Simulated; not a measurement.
# Hg3P2: further runs on a relaxed guess, part 2 of 4

This session takes a relaxed cell of Hg3P2 and sets out to locate the band edges and the effective masses and see how the gap depends on the functional.

DFT PBE, scalar-relativistic, plane waves, PAW.

### 4 The same geometry with PBE with spin-orbit coupling

Contents of input.yaml:

```yaml
crystal:
  lattice:
    - [3.6187273446, 2.0892732065, 3.5992202581]
    - [-3.6187273446, 2.0892732065, 3.5992202581]
    - [0.0, -4.178546413, 3.5992202581]
  atoms:
    - { symbol: Hg, position: [0.5, 0.0, 0.0] }
    - { symbol: Hg, position: [0.0, 0.5, 0.0] }
    - { symbol: Hg, position: [0.0, 0.0, 0.5] }
    - { symbol: P, position: [0.2843539437, 0.2843539437, 0.2843539437] }
    - { symbol: P, position: [0.7156460563, 0.7156460563, 0.7156460563] }
basis:
  ecutwfc: 420
kpoints:
  mp_grid: { grid: [6, 6, 6] }
  band_path:
    path:
      - [[0.0, 0.0, 0.0], [0.5, 0.5, 0.5], [0.60869578, 0.39130422, 0.5]]
      - [[0.5, -0.39130422, 0.39130422], [0.5, 0.0, 0.0], [0.0, 0.0, 0.0], [0.44565211, -0.44565211, 0.0]]
      - [[0.55434789, 0.0, 0.44565211], [0.5, 0.0, 0.5], [0.0, 0.0, 0.0]]
    npoints: 10
hamiltonian:
  xc: pbe
scf:
  occupations: { method: gaussian, width: 0.02 }
output:
  forces: true
  stress: true
  eigenvalues: true
  populations: true
  dos: { projected: true, de: 0.02 }
  bader: false
  write_density: true
  write_potential: true
  elf: true
  volumetric_format: npy
magnetization:
  noncollinear: true
  spin_orbit: true
```

Command:

```
$ dft run input.yaml --threads 1 --pin off --max-ram 2560MiB --backend cpu --events-out ev --progress --plain --runs-dir out
```

Output:

```text
Warning: RAYON_NUM_THREADS=1 ignored (pool sized by the plan → 1); use --threads N
Engine: dft, aarch64-unknown-linux-gnu
Pseudopotentials: kind: paw_fr
Pseudopotential: Hg, paw_fr, valence charge 20, recommended cutoff 420 eV (normal), Hg.paw#standard-fr
Pseudopotential: P, paw_fr, valence charge 5, recommended cutoff 420 eV (normal), P.paw#standard-fr
Functional definition: PBE
  parameter kappa = 0.804
  parameter beta = 0.06672455060314922
  exchange = pbe_x(kappa = kappa, mu = beta*pi^2/3)
  correlation = pbe_c(beta = beta)
non-collinear run that drives no moment, with spin-orbit: no starting moment large enough to seed its density (crystal.atoms[].spin), no starting occupations that ask for one, no magnetisation constraint and no magnetic field, so the semilocal B_xc is pinned to zero
Crystal: 5 atoms, lattice volume = 163.272 Å³
Basis set: ecut = 420 eV, 3175 PW (Γ), exchange–correlation on 80×80×80 points (8 copies of the dense FFT grid, shifted against one another)
Bands: 84, of which v1, the nominal top of the filled ones, is band 70 counted from 1 (69 counted from 0)
Symmetry: 12 space group operations + 12 with time reversal
Magnetic group: BNS 166.98 (UNI 1328), of the structure as read, at distance tolerance 5.5e-5 Å
k-points: 32 of 216
Projection manifold: j_resolved (fully-relativistic pseudo-atomic orbitals)
Non-local potential: Hg, projectors of the file, l = 0: 3, l = 1: 4, l = 2: 4, l = 3: 2
Non-local potential: P, projectors of the file, l = 0: 2, l = 1: 4, l = 2: 4
PAW form: soft (Blöchl's): semilocal exchange-correlation on the pseudo side does not see the compensation charge
PAW one-centre angular grid: Hg, 590 points (default); XC on 64 Gauss nodes
PAW one-centre angular grid: P, 110 points (default); XC on 64 Gauss nodes
Initial density: superposition of atomic densities (chi_scale 0.1, normalization cell, long waves kept (reshape's long-wave potential 0.01 eV rms))
Initial wavefunctions: pseudopotential atomic-orbital guess
Functional: x = pbe(κ = 0.804, μ = 0.2195149727645171), c = pbe(β = 0.06672455060314922)
SCF iter   1: F=—  HF=-43074.277789 eV  |F-HF|=—  |Δ(HF+E_count)|=         —  Δρ=3.56e-2  dr2=3.81e0  dr2_m=0.00e0 (ungated)  ethr=3.10e-3  |M|=0.00e0 ∫|m|=0.00e0 μB  |m|>n=0.0e0 m-floor=0.0e0 τ_xc=0.0e0  β_m=0.30  ⟨swp⟩=8.7  Hψ=6620  notcnv=0  defer=22
preconditioner: auto → Resta (q_TF=auto, 2.369 Å⁻¹)  ε∞=6.0  [insulator: Δε(μ)=2.415 eV  Ē_g=8.854 eV  σ=0.020 eV  W_gap=1.00  n_scr=32 (ndim 8)  ℏωp=19.7 eV  f_vac=0.122  D(μ)=0.00/eV (n_scr^D=0)  ε∞_Penn≈6.0]
spin=Noncollinear: Resta preconditioning applied to the charge; magnetization (m_x, m_y, m_z) channels mix plain (no charge-response kernel on spin).
SCF iter   2: F=—  HF=-43073.642539 eV  |F-HF|=—  |Δ(HF+E_count)|=   6.35e-1  Δρ=2.24e-2  dr2=1.47e0  dr2_m=0.00e0 (ungated)  ethr=3.10e-3  |M|=0.00e0 ∫|m|=0.00e0 μB  |m|>n=0.0e0 m-floor=0.0e0 τ_xc=0.0e0  β_m=0.53  ⟨swp⟩=2.0  Hψ=1683  notcnv=0  defer=234
SCF iter   3: F=—  HF=-43073.261691 eV  |F-HF|=—  |Δ(HF+E_count)|=   3.81e-1  Δρ=5.93e-3  dr2=5.68e-2  dr2_m=0.00e0 (ungated)  ethr=2.10e-3  |M|=0.00e0 ∫|m|=0.00e0 μB  |m|>n=0.0e0 m-floor=0.0e0 τ_xc=0.0e0  β_m=0.77  ⟨swp⟩=3.2  Hψ=2345  notcnv=0  defer=238
SCF iter   4: F=—  HF=-43073.253849 eV  |F-HF|=—  |Δ(HF+E_count)|=   7.84e-3  Δρ=2.01e-3  dr2=5.99e-3  dr2_m=0.00e0 (ungated)  ethr=8.12e-5  |M|=0.00e0 ∫|m|=0.00e0 μB  |m|>n=0.0e0 m-floor=0.0e0 τ_xc=0.0e0  β_m=0.75  ⟨swp⟩=3.0  Hψ=2553  notcnv=0  defer=248
SCF iter   5: F=—  HF=-43073.253097 eV  |F-HF|=—  |Δ(HF+E_count)|=   7.52e-4  Δρ=5.40e-4  dr2=7.30e-4  dr2_m=0.00e0 (ungated)  ethr=8.55e-6  |M|=0.00e0 ∫|m|=0.00e0 μB  |m|>n=0.0e0 m-floor=0.0e0 τ_xc=0.0e0  β_m=0.87  ⟨swp⟩=2.2  Hψ=2320  notcnv=0  defer=248
SCF iter   6: F=—  HF=-43073.253577 eV  |F-HF|=—  |Δ(HF+E_count)|=   4.80e-4  Δρ=1.53e-4  dr2=6.76e-5  dr2_m=0.00e0 (ungated)  ethr=1.04e-6  |M|=0.00e0 ∫|m|=0.00e0 μB  |m|>n=0.0e0 m-floor=0.0e0 τ_xc=0.0e0  β_m=0.94  ⟨swp⟩=2.1  Hψ=1532  notcnv=0  defer=248
SCF iter   7: F=—  HF=-43073.253541 eV  |F-HF|=—  |Δ(HF+E_count)|=   3.53e-5  Δρ=4.71e-5  dr2=7.57e-6  dr2_m=0.00e0 (ungated)  ethr=9.66e-8  |M|=0.00e0 ∫|m|=0.00e0 μB  |m|>n=0.0e0 m-floor=0.0e0 τ_xc=0.0e0  β_m=0.97  ⟨swp⟩=2.2  Hψ=1984  notcnv=0  defer=248
SCF iter   8: F=—  HF=-43073.253546 eV  |F-HF|=—  |Δ(HF+E_count)|=   4.14e-6  Δρ=1.01e-5  dr2=4.17e-7  dr2_m=0.00e0 (ungated)  ethr=1.08e-8  |M|=0.00e0 ∫|m|=0.00e0 μB  |m|>n=0.0e0 m-floor=0.0e0 τ_xc=0.0e0  β_m=0.98  ⟨swp⟩=2.6  Hψ=1922  notcnv=0  defer=248
SCF iter   9: F=-43073.253546 eV  HF=-43073.253546 eV  |F-HF|=9.33e-9  |Δ(HF+E_count)|=   3.61e-7  Δρ=4.50e-6  dr2=5.06e-8  dr2_m=0.00e0 (ungated)  ethr=1.43e-10  |M|=0.00e0 ∫|m|=0.00e0 μB  |m|>n=0.0e0 m-floor=0.0e0 τ_xc=0.0e0  ⟨swp⟩=18.3  Hψ=10353  notcnv=0
SCF 1 converged in 9 iterations: F = -43073.253546 eV  dr2 = 5.06e-8
NSCF: frozen V_eff on 73 k-points
SCF converged after 9 iterations
Magnetization: |M| = 0.0000 μB,  M = (+0.0000, +0.0000, +0.0000) μB
Absolute magnetization: 0.0000 μB (∫|m|)
  site 0: m = (+0.0000, +0.0000, +0.0000) μB, |m| = 0.0000 μB  (R = 1.01 Å)
  site 1: m = (+0.0000, +0.0000, +0.0000) μB, |m| = 0.0000 μB  (R = 1.01 Å)
  site 2: m = (+0.0000, +0.0000, +0.0000) μB, |m| = 0.0000 μB  (R = 1.01 Å)
  site 3: m = (+0.0000, +0.0000, +0.0000) μB, |m| = 0.0000 μB  (R = 1.01 Å)
  site 4: m = (+0.0000, +0.0000, +0.0000) μB, |m| = 0.0000 μB  (R = 1.01 Å)
Free energy (F): -43073.253546 eV
Harris-Foulkes:  -43073.253546 eV  (|F-HF|=9.33e-9)
Internal energy: -43073.253546 eV  (E = F + TS)
E sigma→0 (E₀):  -43073.253546 eV
Fermi energy:    6.640588 eV
--- Per-component energies (eV) ---
  E_band       = -1674.052468
  E_kinetic    = 1948.640758
  E_local      = -11321.133874  (includes V_loc(G=0)·N_el)
  E_nonlocal   = 235.645447
  E_hartree    = 4843.505934
  E_xc         = -783.577249
  E_vxc        = -907.163435  (∫ρ·V_xc dr)
  E_paw        = -31060.262649  (= ΣΔE_a)
  E_vpaw       = -1317.079240  (= ΣTr[D̂ρ^β])
  E_aug_tail   = 0.002645  (compensation charges beyond the density's cutoff)
  E_ewald      = -6936.074559
  E_smearing   = -0.000000  (= −TS)
  E_closure    = 0.000000  (closes the sum)
  Σ components = -43073.253546   (vs F -43073.253546, Δ=0.00e0)
--- Forces (eV/Å), atoms counted from 1 ---
  atom   1  Hg    -0.00000000     0.00000000     0.00000000
  atom   2  Hg     0.00000000     0.00000000    -0.00000000
  atom   3  Hg     0.00000000     0.00000000     0.00000000
  atom   4  P      0.00000000    -0.00000000    -0.14926454
  atom   5  P      0.00000000     0.00000000     0.14926454
  max |Σ_I F_I| component: 4.63e-18 eV/Å
--- Stress (GPa, compression-positive) ---
       -0.570969       0.000000       0.000000
        0.000000      -0.570969       0.000000
        0.000000       0.000000      -0.391292
  P = ⅓ Tr σ = -0.5111 GPa (-5.111 kbar)
--- Band table (eV; the first three rows and the last of 32) ---
  k-point 0: bands = ["-108.2108", "-108.2108", "-108.2108", "-108.2108", "-108.2108", "-108.2108", "-70.2835", "-70.2835", "-70.2835", "-70.2835", "-70.2829", "-70.2829", "-52.0600", "-52.0600", "-52.0569", "-52.0569", "-52.0557", "-52.0557", "-51.9578", "-51.9578", "-51.9560", "-51.9560", "-51.9557", "-51.9557", "-5.0886", "-5.0886", "-3.0609", "-3.0609", "-2.0540", "-2.0540", "-1.7655", "-1.7655", "-1.3577", "-1.3577", "-1.3030", "-1.3030", "-1.2357", "-1.2357", "-1.1532", "-1.1532", "-0.5763", "-0.5763", "-0.0043", "-0.0043", "0.2580", "0.2580", "0.4133", "0.4133", "0.5253", "0.5253", "0.5298", "0.5298", "0.6406", "0.6406", "0.6435", "0.6435", "0.8414", "0.8414", "3.1677", "3.1677", "3.3266", "3.3266", "4.0782", "4.0782", "4.7635", "4.7635", "4.8851", "4.8851", "5.2229", "5.2229", "7.4722", "7.4722", "7.7834", "7.7834", "8.3496", "8.3496", "9.6833", "9.6833", "9.7446", "9.7446", "11.3303", "11.3303", "12.1644", "12.1644"]
  k-point 1: bands = ["-108.2108", "-108.2108", "-108.2108", "-108.2108", "-108.2108", "-108.2108", "-70.2835", "-70.2835", "-70.2834", "-70.2834", "-70.2830", "-70.2830", "-52.0598", "-52.0598", "-52.0569", "-52.0569", "-52.0559", "-52.0559", "-51.9577", "-51.9577", "-51.9561", "-51.9561", "-51.9558", "-51.9558", "-5.0081", "-5.0081", "-3.3239", "-3.3239", "-1.9565", "-1.9565", "-1.6669", "-1.6669", "-1.3494", "-1.3494", "-1.2990", "-1.2990", "-1.2351", "-1.2351", "-1.1396", "-1.1396", "-0.4950", "-0.4950", "0.0187", "0.0187", "0.2576", "0.2576", "0.4113", "0.4113", "0.5043", "0.5043", "0.5401", "0.5401", "0.6348", "0.6348", "0.6425", "0.6425", "0.8217", "0.8217", "3.0388", "3.0388", "3.2687", "3.2687", "3.6517", "3.6517", "4.7591", "4.7591", "5.0494", "5.0494", "5.2388", "5.2388", "7.7431", "7.7431", "7.9926", "7.9926", "8.7965", "8.7965", "9.7230", "9.7230", "9.7884", "9.7884", "11.1789", "11.1789", "11.7792", "11.7792"]
  k-point 2: bands = ["-108.2108", "-108.2108", "-108.2108", "-108.2108", "-108.2108", "-108.2108", "-70.2835", "-70.2835", "-70.2834", "-70.2834", "-70.2830", "-70.2830", "-52.0592", "-52.0592", "-52.0572", "-52.0572", "-52.0561", "-52.0561", "-51.9574", "-51.9574", "-51.9563", "-51.9563", "-51.9559", "-51.9559", "-4.7844", "-4.7844", "-3.7946", "-3.7946", "-1.8822", "-1.8822", "-1.4673", "-1.4673", "-1.3332", "-1.3332", "-1.2884", "-1.2884", "-1.2400", "-1.2400", "-1.1307", "-1.1307", "-0.3249", "-0.3249", "0.1181", "0.1181", "0.2616", "0.2616", "0.3724", "0.3724", "0.4527", "0.4527", "0.5554", "0.5554", "0.6341", "0.6341", "0.6776", "0.6776", "0.7824", "0.7824", "2.7307", "2.7307", "3.0624", "3.0624", "3.2506", "3.2506", "4.6484", "4.6484", "4.9698", "4.9698", "5.4574", "5.4574", "8.3998", "8.3998", "8.8304", "8.8304", "9.4736", "9.4736", "9.8537", "9.8537", "9.9108", "9.9108", "10.6486", "10.6486", "11.0114", "11.0114"]
  k-point 31: bands = ["-108.2108", "-108.2108", "-108.2108", "-108.2108", "-108.2108", "-108.2108", "-70.2834", "-70.2834", "-70.2834", "-70.2834", "-70.2830", "-70.2830", "-52.0600", "-52.0600", "-52.0570", "-52.0570", "-52.0555", "-52.0555", "-51.9579", "-51.9579", "-51.9560", "-51.9560", "-51.9556", "-51.9556", "-4.9093", "-4.9093", "-3.2567", "-3.2567", "-2.0156", "-2.0156", "-1.7423", "-1.7423", "-1.3488", "-1.3488", "-1.2841", "-1.2841", "-1.2245", "-1.2245", "-1.0147", "-1.0147", "-0.3970", "-0.3970", "-0.0370", "-0.0370", "0.1995", "0.1995", "0.4673", "0.4673", "0.5145", "0.5145", "0.5525", "0.5525", "0.6798", "0.6798", "0.7480", "0.7480", "1.2160", "1.2160", "2.7671", "2.7671", "2.8566", "2.8566", "3.6207", "3.6207", "3.7121", "3.7121", "3.9388", "3.9388", "4.2618", "4.2618", "8.3656", "8.3656", "10.0530", "10.0530", "10.3130", "10.3130", "10.3708", "10.3708", "10.3713", "10.3713", "10.8141", "10.8141", "12.7181", "12.7181"]
--- Löwdin populations: 5 sites ---
  site symbol       q [e]
     0     Hg     19.1620
     1     Hg     19.1620
     2     Hg     19.1620
     3      P      5.9900
     4      P      5.9900
  spilling = 0.007630 (of n_electrons = 70.000000)
```

Wall time 4.8 min (1 thread of Arm Neoverse V1, shared host); peak memory 1.4 GiB.

Per atom:

| atom | Löwdin electrons |
| --- | --- |
| Hg1 | 19.16 |
| Hg2 | 19.16 |
| Hg3 | 19.16 |
| P4 | 5.99 |
| P5 | 5.99 |

The Löwdin counts miss 0.53 of the 70 electrons, which the atomic orbitals do not span, so they are no charges.

bands.tsv at the labelled points (eV, zero at the valence-band top; the bands nearest the gap):

| point | band 67 | band 68 | band 69 | band 70 | band 71 | band 72 | band 73 | band 74 |
| --- | --- | --- | --- | --- | --- | --- | --- | --- |
| Γ | -0.92 | -0.92 | -0.59 | -0.59 | 1.66 | 1.66 | 1.98 | 1.98 |
| T | -1.87 | -1.87 | -1.55 | -1.55 | 2.56 | 2.56 | 4.24 | 4.24 |
| H2 | -1.27 | -1.27 | -1.10 | -1.10 | 2.47 | 2.47 | 3.41 | 3.41 |
| H0 | -1.27 | -1.27 | -1.10 | -1.10 | 2.47 | 2.47 | 3.41 | 3.41 |
| L | -0.92 | -0.92 | -0.23 | -0.23 | 3.29 | 3.29 | 3.58 | 3.58 |
| Γ | -0.92 | -0.92 | -0.59 | -0.59 | 1.66 | 1.66 | 1.98 | 1.98 |
| S0 | -0.48 | -0.48 | -0.01 | -0.01 | 2.03 | 2.03 | 2.49 | 2.49 |
| S2 | -0.48 | -0.48 | -0.01 | -0.01 | 2.03 | 2.03 | 2.49 | 2.49 |
| F | -0.46 | -0.46 | 0.00 | 0.00 | 1.96 | 1.96 | 2.38 | 2.38 |
| Γ | -0.92 | -0.92 | -0.59 | -0.59 | 1.66 | 1.66 | 1.98 | 1.98 |

Highest filled and lowest empty level along the path:

```
distance (1/Å)  highest filled (eV)  lowest empty (eV)
          0.00                -0.59               1.66
          0.35                -0.88               2.59
          0.70                -1.31               2.46
          0.91                -1.53               2.55
          0.99                -1.38               2.53
          1.06                -1.10               2.47
          1.27                -0.33               2.23
          1.54                -0.35               2.98
          1.80                -0.24               3.15
          2.03                -0.47               2.23
          2.26                -0.58               1.69
          2.55                -0.49               1.98
          2.86                -0.17               2.53
          3.09                -0.01               2.03
          3.13                 0.00               1.99
          3.17                 0.00               1.97
          3.34                -0.26               2.12
          3.65                -0.59               2.04
          3.96                -0.59               1.66
```

Counts of states by energy window (eV from the valence-band top), total and by projection:

| from | to | total | Hg 6s | Hg 5d | P 3p |
| --- | --- | --- | --- | --- | --- |
| -8 | -7 | 10.24 | 0.07 | 9.67 | 0.26 |
| -7 | -6 | 3.76 | 0.15 | 3.18 | 0.27 |
| -6 | -5 | 15.23 | 0.26 | 14.35 | 0.35 |
| -5 | -4 | 0.77 | 0.07 | 0.63 | 0.02 |
| -4 | -3 | 3.18 | 1.51 | 0.43 | 1.02 |
| -3 | -2 | 2.80 | 1.22 | 0.27 | 1.00 |
| -2 | -1 | 1.50 | 0.04 | 0.05 | 1.28 |
| -1 | 0 | 4.52 | 0.07 | 0.18 | 3.90 |
| 0 | 1 | 0.00 | 0.00 | 0.00 | 0.00 |
| 1 | 2 | 0.06 | 0.00 | 0.00 | 0.00 |
| 2 | 3 | 3.07 | 0.38 | 0.06 | 0.56 |
| 3 | 4 | 4.55 | 0.88 | 0.12 | 1.49 |

The solved bands begin to run out at 4.9 eV, so nothing above is shown.

A further 28 or so states lie below the table's range.

The maps below are laid out on this run's own conventional cell (a, b, c = 7.237, 7.237, 10.798 Å).

Density in a lattice plane of the grid's cell (edges 7.24 and 10.80 Å, at 0.000 of the third edge), which holds Hg and P.

Values in e/Å³, 12 rows by 8 columns:
```
 0.04  0.07  0.16  0.06  0.03  0.06  0.16  0.07
 0.22  0.26  0.63  0.15  0.03  0.15  0.63  0.26
 0.31  0.52  0.19  0.06  0.02  0.06  0.19  0.52
 0.68  0.36  0.04  0.03  0.05  0.03  0.04  0.36
 0.13  0.05  0.02  0.25  1.59  0.25  0.02  0.05
 0.01  0.01  0.03  1.55 17.45  1.55  0.03  0.01
 0.13  0.05  0.02  0.25  1.59  0.25  0.02  0.05
 0.68  0.36  0.04  0.03  0.05  0.03  0.04  0.36
 0.31  0.52  0.19  0.06  0.02  0.06  0.19  0.52
 0.22  0.26  0.63  0.15  0.03  0.15  0.63  0.26
 0.04  0.07  0.16  0.06  0.03  0.06  0.16  0.07
 0.02  0.02  0.03  0.02  0.03  0.02  0.03  0.02
```
Columns run along the first of these edges and rows up along the second, over one cell in 8 and 12 even steps from the bottom left corner. Atoms in the plane (fractional): Hg at (0.50, 0.50), P at (0.00, 0.28), P at (0.00, 0.72).

ELF in the same plane.

Ten even steps from ' ' (0.01) to '@' (0.93):
```
      ......          ......    
....::::----::      ::----::::..
----::------::..  ..::------::--
****++------::..  ..::------++**
  ++%%==::::..      ..::::==%%++
  --%%++..              ..++%%--
@@@@@@==      ......      ==@@@@
@@@@##..  ..::------::..  ..##@@
++==..    ::--++++++--::    ..==
          --==++%%++==--        
++==..    ::--++++++--::    ..==
@@@@##..  ..::------::..  ..##@@
@@@@@@==      ......      ==@@@@
  --%%++..              ..++%%--
  ++%%==::::..      ..::::==%%++
****++------::..  ..::------++**
----::------::..  ..::------::--
....::::----::      ::----::::..
      ......          ......    
                                
```
Columns run along the first of these edges and rows up along the second, over one cell in 16 and 20 even steps from the bottom left corner. Atoms in the plane (fractional): Hg at (0.50, 0.50), P at (0.00, 0.28), P at (0.00, 0.72).

Both are smooth fields of the valence electrons: close to the nuclei they are not physical.

Outside the cores ELF peaks at 0.95 beside P, off the lines to its neighbours, 0.9 Å from P; 0.85 in the shell around P, 0.7 Å from P.

### 5 Seeking the band edges over the whole zone (PBE with spin-orbit coupling)

Contents of input.yaml:

```yaml
crystal:
  lattice:
    - [3.6187273446, 2.0892732065, 3.5992202581]
    - [-3.6187273446, 2.0892732065, 3.5992202581]
    - [0.0, -4.178546413, 3.5992202581]
  atoms:
    - { symbol: Hg, position: [0.5, 0.0, 0.0] }
    - { symbol: Hg, position: [0.0, 0.5, 0.0] }
    - { symbol: Hg, position: [0.0, 0.0, 0.5] }
    - { symbol: P, position: [0.2843539437, 0.2843539437, 0.2843539437] }
    - { symbol: P, position: [0.7156460563, 0.7156460563, 0.7156460563] }
basis:
  ecutwfc: 420
kpoints:
  mp_grid: { grid: [6, 6, 6] }
  band_path: { path: [VBM, CBM], npoints: 2 }
hamiltonian:
  xc: pbe
scf:
  occupations: { method: gaussian, width: 0.02 }
output:
  forces: false
  stress: false
  eigenvalues: true
magnetization:
  noncollinear: true
  spin_orbit: true
checkpoint:
  read: start.run
  write: ck
  compress: false
  write_wavefunctions: false
  write_every: 100000
```

Command:

```
$ dft run input.yaml --threads 1 --pin off --max-ram 2560MiB --backend cpu --events-out ev --progress --plain --runs-dir out
```

Output, shortened:

```text
Warning: checkpoint.read: basis.xc_grid differs: saved 2, current 1 (points along each axis for each point of the dense box; where the key is left out runs that use forces, runs that use the stress, dielectric runs by a finite field, finite-displacement phonons, runs of [...]
Warning: RAYON_NUM_THREADS=1 ignored (pool sized by the plan → 1); use --threads N
[...]
Pseudopotentials: kind: paw_fr
Pseudopotential: Hg, paw_fr, valence charge 20, recommended cutoff 420 eV (normal), Hg.paw#standard-fr
Pseudopotential: P, paw_fr, valence charge 5, recommended cutoff 420 eV (normal), P.paw#standard-fr
[...]
NSCF: frozen V_eff on 3 k-points
SCF converged after 3 iterations
Magnetization: |M| = 0.0000 μB,  M = (+0.0000, +0.0000, +0.0000) μB
Absolute magnetization: 0.0000 μB (∫|m|)
  site 0: m = (+0.0000, +0.0000, +0.0000) μB, |m| = 0.0000 μB  (R = 1.01 Å)
  site 1: m = (+0.0000, +0.0000, +0.0000) μB, |m| = 0.0000 μB  (R = 1.01 Å)
  site 2: m = (+0.0000, +0.0000, +0.0000) μB, |m| = 0.0000 μB  (R = 1.01 Å)
  site 3: m = (+0.0000, +0.0000, +0.0000) μB, |m| = 0.0000 μB  (R = 1.01 Å)
  site 4: m = (+0.0000, +0.0000, +0.0000) μB, |m| = 0.0000 μB  (R = 1.01 Å)
Free energy (F): -43073.253569 eV
[...]
E sigma→0 (E₀):  -43073.253569 eV
Fermi energy:    6.640558 eV
[...]
--- Band table (eV; the first three rows and the last of 32) ---
[...]
```

Wall time 9.8 min (1 thread of Arm Neoverse V1, shared host); peak memory 0.88 GiB.

[end of part 2 of 4]
